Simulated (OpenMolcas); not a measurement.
**C8H18O (1-octanol): a chain of runs**

Wanted: the energy (singlet C8H18O, HF/ANO-RCC-MB), then the energy (singlet C8H18O, CASSCF(6,6)/ANO-RCC-VDZ), then the energy (singlet C8H18O, CASPT2(6,6)/ANO-RCC-VDZ), then a single-point energy (singlet C8H18O, CASPT2(6,6)/ANO-RCC-VDZ) of C8H18O. 

The results are computed with OpenMolcas 26.06.

### Step 1. The structure to begin with

C8H18O has 27 atoms, charge 0, and is taken as a singlet. SMILES: `CCCCCCCCO`. The coordinates come from a GFN2-xTB relaxation. This is one conformer, not always the lowest.

Some bond lengths: C1–C2 1.524 Å, C2–C3 1.529 Å, C3–C4 1.528 Å, C4–C5 1.528 Å, C5–C6 1.528 Å, C6–C7 1.528 Å, C7–C8 1.530 Å, C8–O9 1.408 Å, C1–H10 1.087 Å, C1–H11 1.088 Å, C1–H12 1.088 Å, C2–H13 1.093 Å, C2–H14 1.093 Å, C3–H15 1.093 Å, C3–H16 1.093 Å, C4–H17 1.093 Å. Some angles: C1–C2–C3 113.3°, C2–C3–C4 113.4°, C3–C4–C5 111.4°, C4–C5–C6 113.6°, C5–C6–C7 113.4°, C6–C7–C8 111.6°, C7–C8–O9 113.1°, C1–C2–H13 108.7°, C1–C2–H14 109.4°, C3–C2–H13 108.5°.

### Step 2. A single-point energy at HF/ANO-RCC-MB (DKH2) (run 1)

struct.xyz reads:

```xyz
27

C     -2.236770    -2.619120    -1.001900
C     -2.446610    -1.297200    -1.731670
C     -2.121650    -0.074300    -0.873120
C     -0.635340     0.062210    -0.547640
C     -0.347710     1.351570     0.219770
C      1.139290     1.591100     0.478920
C      1.748420     0.606500     1.475630
C      3.221560     0.916850     1.745760
O      4.025650     0.827530     0.593870
H     -1.188120    -2.770750    -0.759590
H     -2.562650    -3.449750    -1.624390
H     -2.810750    -2.638120    -0.077790
H     -3.490940    -1.232510    -2.046850
H     -1.829070    -1.278240    -2.632810
H     -2.691300    -0.127810     0.057980
H     -2.446900     0.822810    -1.406260
H     -0.062460     0.062010    -1.478320
H     -0.315890    -0.794580     0.045890
H     -0.738360     2.194120    -0.356500
H     -0.881240     1.330740     1.173270
H      1.269870     2.602270     0.871610
H      1.689350     1.533070    -0.462530
H      1.669320    -0.413250     1.089880
H      1.204280     0.651930     2.421100
H      3.333380     1.945710     2.096920
H      3.601970     0.241260     2.528070
H      3.902670    -0.044060     0.200710
```

step1.input reads:

```
&GATEWAY
COORD = struct.xyz
BASIS = ANO-RCC-MB
GROUP = NoSym
&SEWARD
&SCF
PRORBITALS = 0
```

The run is started by

```console
$ export MOLCAS_MEM=1860
$ pymolcas step1.input > step1.log
```

Output:

```text
--- Start Module: gateway ---
[...]
--- Stop Module: gateway /rc=_RC_ALL_IS_WELL_ ---
--- Start Module: seward ---
[...]
      Basis functions           63
--- Stop Module: seward /rc=_RC_ALL_IS_WELL_ ---
[...]
--- Start Module: scf ---
[...]
       Convergence after   9 Iterations
[...]
::    Total SCF energy                               -388.0363614587
[...]
      Total spin, S                                     0.0000000000
[...]
      Total electronic charge=   74.000000
      Total            charge=   -0.000000
[...]
      Dipole Moment (debye):
      Origin of the operator (angstrom)=    0.3218    0.1407    0.0486
                   X= -1.3849E+00               Y= -1.2041E+00               Z=  5.8885E-01           Total=  1.9273E+00
      Quadrupole Moment (debye*angstrom):
[...]
--- Stop Module: scf /rc=_RC_ALL_IS_WELL_ ---
[...]
```

Run time: 19 s. Hardware: 1 thread of Arm Neoverse V2, shared host; peak memory 0.41 GiB.

### Step 3. A single-point energy at CASSCF(6,6)/ANO-RCC-VDZ (DKH2, RICD fitting) (run 2)

struct.xyz is that of step 2.

step2.input reads:

```
* C8H18O CASSCF

&GATEWAY
 Coord=struct.xyz
 Basis=ANO-RCC-MB
 Group=NoSym

&SEWARD

&RASSCF
 FileOrb=$CurrDir/step1.ScfOrb
 Spin=1
 Nactel=6 0 0
 Inactive=34
 Ras2=6
 OrbListing=Nothing
>>> COPY $Project.RunFile RUNFIL1
>>> COPY $Project.RasOrb INPORB

&GATEWAY
 Coord=struct.xyz
 Basis=ANO-RCC-VDZ
 Group=NoSym
 RICD

&SEWARD
>>> COPY $Project.RunFile RUNFIL2

&EXPBAS

&RASSCF
 FileOrb=$Project.ExpOrb
 Spin=1
 Nactel=6 0 0
 Inactive=34
 Ras2=6
 OrbListing=Nothing
 OrbAppear=Compact
```

The run is started by

```console
$ export MOLCAS_MEM=1860
$ pymolcas step2.input > step2.log
```

Output:

```text
--- Start Module: gateway ---
[...]
--- Stop Module: gateway /rc=_RC_ALL_IS_WELL_ ---
[...]
      Basis functions           63
[...]
      Number of active orbitals                  6
[...]
      Spin quantum number                      0.0
[...]
      Active orbitals                            6
[...]
      Number of CSFs                           175
[...]
      Number of root(s) required                 1
[...]
      Convergence after 26 iterations
[...]
      printout of CI-coefficients larger than  0.05 for root  1
      energy=    -388.082614
      conf/sym  111111     Coeff  Weight
             1  222000  -0.98567 0.97155
            11  220200   0.10434 0.01089
            34  202002   0.05310 0.00282
            39  ud20ud  -0.09164 0.00840
      Natural orbitals and occupation numbers for root  1
      sym 1:   1.983851   1.980886   1.977826   0.022174   0.016642   0.018621
      ************************************************************************************************************************
      *                                                    Final results                                                     *
[...]
::    RASSCF root number  1 Total energy:   -388.08261441
[...]
      Basis functions          117
[...]
--- Start Module: expbas ---
[...]
--- Stop Module: expbas /rc=_RC_ALL_IS_WELL_ ---
--- Start Module: rasscf ---
[...]
      Convergence after 12 iterations
[...]
      Natural orbitals and occupation numbers for root  1
      sym 1:   1.983692   1.981381   1.977025   0.022975   0.016553   0.018375
      ************************************************************************************************************************
      *                                                    Final results                                                     *
[...]
::    RASSCF root number  1 Total energy:   -388.42060930
[...]
      Total electronic charge=   74.000000
      Total            charge=   -0.000000
[...]
      Dipole Moment (debye):
      Origin of the operator (angstrom)=    0.3218    0.1407    0.0486
                   X= -1.6489E+00               Y= -1.4520E+00               Z=  6.8031E-01           Total=  2.3000E+00
      Quadrupole Moment (debye*angstrom):
[...]
--- Stop Module: rasscf /rc=_RC_ALL_IS_WELL_ ---
[...]
```

It took 30 s on 1 thread of Arm Neoverse V2, shared host; peak memory 0.41 GiB.

Run 3 isn't shown in full; the table further down has it.

### Step 4. The distorted shape: the energy at CASPT2(6,6)/ANO-RCC-VDZ (DKH2, RICD fitting, ipea shift 0.25 Eh, pt2 variant SS) (run 4)

step4.input reads:

```
&GATEWAY
 Coord
 27
 angstrom
 C       -1.975653      -2.635295      -0.923095
 C       -2.185493      -1.313375      -1.652865
 C       -1.860533      -0.090475      -0.794315
 C       -0.374223       0.046035      -0.468835
 C       -0.086593       1.335395       0.298575
 C        1.400407       1.574925       0.557725
 C        2.009537       0.590325       1.554435
 C        3.482677       0.900675       1.824565
 O        4.286767       0.811355       0.672675
 H       -0.927003      -2.786925      -0.680785
 H       -2.301533      -3.465925      -1.545585
 H       -2.549633      -2.654295       0.001015
 H       -3.490940      -1.232510      -2.046850
 H       -1.567953      -1.294415      -2.554005
 H       -2.430183      -0.143985       0.136785
 H       -2.185783       0.806635      -1.327455
 H        0.198657       0.045835      -1.399515
 H       -0.054773      -0.810755       0.124695
 H       -0.477243       2.177945      -0.277695
 H       -0.620123       1.314565       1.252075
 H        1.530987       2.586095       0.950415
 H        1.950467       1.516895      -0.383725
 H        1.930437      -0.429425       1.168685
 H        1.465397       0.635755       2.499905
 H        3.594497       1.929535       2.175725
 H        3.863087       0.225085       2.606875
 H        4.163787      -0.060235       0.279515
 Basis = ANO-RCC-VDZ
 Group = NoSym
 RICD

&SEWARD

&RASSCF
 FileOrb = $CurrDir/step2.RasOrb
 Spin = 1
 Nactel = 6 0 0
 Inactive = 34
 Ras2 = 6
 OrbListing = Nothing
 OrbAppear = Compact

&CASPT2
 Imaginary = 0.2
```

The run is started by

```console
$ export MOLCAS_MEM=1860
$ pymolcas step4.input > step4.log
```

Output:

```text
--- Start Module: gateway ---
[...]
--- Stop Module: gateway /rc=_RC_ALL_IS_WELL_ ---
[...]
      Basis functions          117
[...]
--- Start Module: rasscf ---
[...]
      Number of active orbitals                  6
[...]
      Spin quantum number                      0.0
[...]
      Active orbitals                            6
[...]
      Number of CSFs                           175
[...]
      Number of root(s) required                 1
[...]
      Convergence after  9 iterations
[...]
      printout of CI-coefficients larger than  0.05 for root  1
      energy=    -388.390821
      conf/sym  111111     Coeff  Weight
             1  222000  -0.98557 0.97135
            11  220200   0.10624 0.01129
            34  202002   0.05159 0.00266
            39  ud20ud  -0.09122 0.00832
      Natural orbitals and occupation numbers for root  1
      sym 1:   1.983705   1.981422   1.977020   0.022979   0.016524   0.018349
      ************************************************************************************************************************
      *                                                    Final results                                                     *
[...]
::    RASSCF root number  1 Total energy:   -388.39082058
[...]
      Total electronic charge=   74.000000
      Total            charge=   -0.000000
[...]
      Dipole Moment (debye):
      Origin of the operator (angstrom)=    0.5809    0.1247    0.1268
                   X= -1.2413E+00               Y= -1.4450E+00               Z=  8.8750E-01           Total=  2.1015E+00
      Quadrupole Moment (debye*angstrom):
[...]
--- Stop Module: rasscf /rc=_RC_ALL_IS_WELL_ ---
[...]
--- Start Module: caspt2 ---
[...]
      E2 (Variational):          -0.8035383923
      Total energy:            -389.1943589726
[...]
      Reference weight:           0.77002
[...]
::    CASPT2 Root  1     Total energy:   -389.19435897
[...]
--- Stop Module: caspt2 /rc=_RC_ALL_IS_WELL_ ---
[...]
```

It took 13 s on 1 thread of Arm Neoverse V2, shared host; peak memory 0.083 GiB.

### Step 5. The series

```csv
run,level,integral approximation,active rule,partner,energy (Eh),dipole moment (D) of the reference,wall time
1,HF/ANO-RCC-MB (DKH2),none,–,base,-388.036361,1.93,19 s
2,"CASSCF(6,6)/ANO-RCC-VDZ (DKH2, RICD fitting)",RICD,frontier window,base,-388.420609,2.30,30 s
3,"CASPT2(6,6)/ANO-RCC-VDZ (DKH2, RICD fitting, ipea shift 0.25 Eh, pt2 variant SS)",RICD,frontier window,base,-389.218781,2.30,11 s
4,"CASPT2(6,6)/ANO-RCC-VDZ (DKH2, RICD fitting, ipea shift 0.25 Eh, pt2 variant SS)",RICD,frontier window,C2–H13 1.37 Å,-389.194359,2.10,13 s
```

### Step 6. Outcome

| quantity | value |
| --- | --- |
| distorted shape: total energy | -389.19436 Eh |
| distorted shape: dipole moment (CASSCF density) | 2.10 D |
| energy change with the C2–H13 bond stretched from 1.093 to 1.366 Å | 0.665 eV |

**Reading.** With the C2–H13 bond stretched from 1.093 to 1.366 Å the energy rises by 0.66 eV (15.3 kcal/mol). The first shape isn't relaxed at this level, so the change isn't measured from a minimum. In run 1 the basis is minimal, so the values are rough. All runs together took 74 s, the longest 30 s.
